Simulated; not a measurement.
# CH2FN (SMILES [H]/N=C/F) at BLYP/STO-3G

Aim: the electronic atomisation energy of CH2FN at BLYP/STO-3G, from 5 runs. 

Program for the calculation: unnamed code.

65 further runs of the same task are left out: 65 set aside as unsound or not needed.

## 1. The system as given

The species is CH2FN (5 atoms), meant as a singlet with charge 0. SMILES: `[H]/N=C/F`. Geometry: relaxed at PBE0-D4/def2-TZVP.

Bond lengths: N1–C2 1.242 Å, C2–F3 1.328 Å, N1–H4 1.016 Å, C2–H5 1.092 Å. Angles: N1–C2–F3 120.0°, N1–C2–H5 129.8°, F3–C2–H5 110.2°, C2–N1–H4 110.6°.

## 2. A single-point energy at BLYP/STO-3G

The input, job.yaml:

```yaml
crystal:
  periodic: [false, false, false]
  atoms:
    - {symbol: N, position_ang: [-0.719900, -0.454400, -0.439800]}
    - {symbol: C, position_ang: [0.296500, -0.034500, 0.137300]}
    - {symbol: F, position_ang: [1.242400, -0.884800, 0.520800]}
    - {symbol: H, position_ang: [-1.343900, 0.314100, -0.667300]}
    - {symbol: H, position_ang: [0.574800, 0.986000, 0.407600]}
basis:
  gaussian: {orbitals: STO-3G}
accuracy: high
magnetization: {spin_polarized: false, initial_magnetization: 0}
hamiltonian: {xc: {name: BLYP}}
```

On the command line:

```sh
dft run job.yaml --threads 1 --pin off --max-ram 2610MiB --events-out events.jsonl --progress --plain --runs-dir runs
```

Standard output:

```text
Warning: RAYON_NUM_THREADS=1 ignored (pool sized by the plan → 1); use --threads N
Functional definition: BLYP
  name "BLYP"
  parameter beta = 0.0042
  parameter a = 0.04918
  parameter b = 0.132
  parameter c = 0.2533
  parameter d = 0.349
  exchange = b88_x(beta = beta)
  correlation = lyp_c(a = a, b = b, c = c, d = d)
298 factors; integrals over basis functions are off by at most 1.2e-8 eV
mean field evaluation 1: about -5198.0316 eV, gradient 2.9e1 eV
mean field evaluation 2: about -5182.5569 eV, gradient 8.0e1 eV
mean field evaluation 4: about -5200.6458 eV, gradient 3.6e0 eV
mean field evaluation 8: about -5200.6235 eV, gradient 8.6e-2 eV
mean field evaluation 16: about -5200.6235 eV, gradient 4.5e-7 eV
mean field -5200.62348249 eV, -191.1193878722 hartree, gradient 9.2e-9 eV, S^2 0.000000; 0 other end points of the search recorded, 0 dependent functions left out
reference -5200.62351170 eV, -191.1193889459 hartree; 12, 12 occupied and 5, 5 virtual orbitals, 298 factors
Total energy: -5200.62351170 eV, -191.1193889459 hartree
```

It took 0.79 s on 1 thread of Arm Neoverse V2, shared host.

## 3. The C atom

The input, run.yaml:

```yaml
crystal:
  periodic: [false, false, false]
  atoms:
    - {symbol: C, position_ang: [0.000000, 0.000000, 0.000000]}
basis:
  gaussian:
    orbitals: STO-3G
hamiltonian:
  xc: {name: BLYP}
accuracy: high
magnetization:
  spin_polarized: true
  initial_magnetization: 2
```

Run the same way, it converges to -37.33296 Eh (log not shown).

## 4. The F atom, same level

The input, input.yaml:

```yaml
crystal:
  periodic: [false, false, false]
  atoms:
    - {symbol: F, position_ang: [0.000000, 0.000000, 0.000000]}
basis:
  gaussian: {orbitals: STO-3G}
magnetization: {spin_polarized: true, initial_magnetization: 1}
hamiltonian: {xc: {name: BLYP}}
accuracy: high
```

On the command line:

```sh
dft run input.yaml --threads 1 --pin off --max-ram 2610MiB --events-out events.jsonl --progress --plain --runs-dir runs
```

Standard output:

```text
Warning: RAYON_NUM_THREADS=1 ignored (pool sized by the plan → 1); use --threads N
Functional definition: BLYP
  name "BLYP"
  parameter beta = 0.0042
  parameter a = 0.04918
  parameter b = 0.132
  parameter c = 0.2533
  parameter d = 0.349
  exchange = b88_x(beta = beta)
  correlation = lyp_c(a = a, b = b, c = c, d = d)
15 factors; integrals over basis functions are off by at most 1.2e-9 eV
mean field evaluation 1: about -2673.1267 eV, gradient 1.0e-11 eV
mean field evaluation 2: about -2673.1279 eV, gradient 3.4e-11 eV
mean field evaluation 4: about -2673.1273 eV, gradient 0.0e0 eV
mean field evaluation 8: about -2673.1275 eV, gradient 2.7e-2 eV
mean field evaluation 16: about -2673.1272 eV, gradient 6.9e-13 eV
mean field -2673.12786617 eV, -98.2356371706 hartree, gradient 0.0e0 eV, S^2 0.750000; 5 other end points of the search recorded, 0 dependent functions left out
reference -2673.12787566 eV, -98.2356375193 hartree; 5, 4 occupied and 0, 1 virtual orbitals, 15 factors
Total energy: -2673.12787566 eV, -98.2356375193 hartree
```

Run time: 0.38 s. Hardware: 1 thread of Arm Neoverse V2, shared host.

## 5. The H atom

The input, in.yaml:

```yaml
crystal:
  periodic: [false, false, false]
  atoms:
    - {symbol: H, position_ang: [0.000000, 0.000000, 0.000000]}
basis:
  gaussian:
    orbitals: STO-3G
magnetization:
  spin_polarized: true
  initial_magnetization: 1
hamiltonian:
  xc: {name: BLYP}
accuracy: high
```

Run the same way, it converges to -0.46274 Eh (log not shown).

## 6. The N atom

The input, input.yaml:

```yaml
basis:
  gaussian:
    orbitals: STO-3G
crystal:
  periodic: [false, false, false]
  atoms:
    - {symbol: "N", position_ang: [0.000000, 0.000000, 0.000000]}
magnetization:
  spin_polarized: true
  initial_magnetization: 3
hamiltonian:
  xc: {name: BLYP}
accuracy: high
```

Run the same way, it converges to -53.86051 Eh (log not shown).

## 7. Outcome

At BLYP/STO-3G:

```
                     quantity          value
       molecule: total energy  -191.11939 Eh
         C atom: total energy   -37.33296 Eh
                 C atom: ⟨S²⟩          2.000
         F atom: total energy   -98.23564 Eh
                 F atom: ⟨S²⟩          0.750
         H atom: total energy    -0.46274 Eh
                 H atom: ⟨S²⟩          0.750
         N atom: total energy   -53.86051 Eh
                 N atom: ⟨S²⟩          3.750
electronic atomisation energy      20.811 eV
```

Taking the molecule apart into free atoms costs 20.81 eV (480 kcal/mol), before zero-point energy and without spin-orbit coupling. In a minimal basis such a difference can be off by several eV, whatever the method.
